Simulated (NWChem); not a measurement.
Molecule: C3H6O2; SMILES OC1COC1

```xyz
11

O     -0.0388    -1.7353    -0.3244
C      0.0268    -0.5456     0.4178
C     -1.0280     0.4987     0.0176
O     -0.0274     1.5310    -0.1036
C      1.0314     0.5579    -0.0063
H      0.5958    -2.3656     0.0608
H      0.0460    -0.7340     1.5165
H     -1.5042     0.2361    -0.9569
H     -1.8190     0.7544     0.7561
H      1.4997     0.3246    -0.9928
H      1.8213     0.8613     0.7168
```
Atoms are numbered in this order, from 1.

Computed with NWChem. The geometry was optimised at PBE-D3(BJ)/def2-SVP. Level: PBE0/def2-SVP with SMD (1 M gas to 1 M solution), gas-phase geometry.

```tsv
solvent	dielectric constant	solvation free energy (kcal/mol)	cavity-dispersion-structure term (kcal/mol)	dipole in solution (D)
water	78.4	-8.1	2.7	3.53
ethyl acetate	5.99	-5.9	-1.8	3.10
diethyl ether	4.24	-5.9	-2.2	3.06
chlorobenzene	5.70	-5.6	-1.5	3.09
benzene	2.27	-4.7	-2.0	2.95
cyclohexanone	15.6	-5.9	-1.3	…
```

Task: Complete the blanks.

Result: 
- cyclohexanone, dipole in solution (D): 3.16
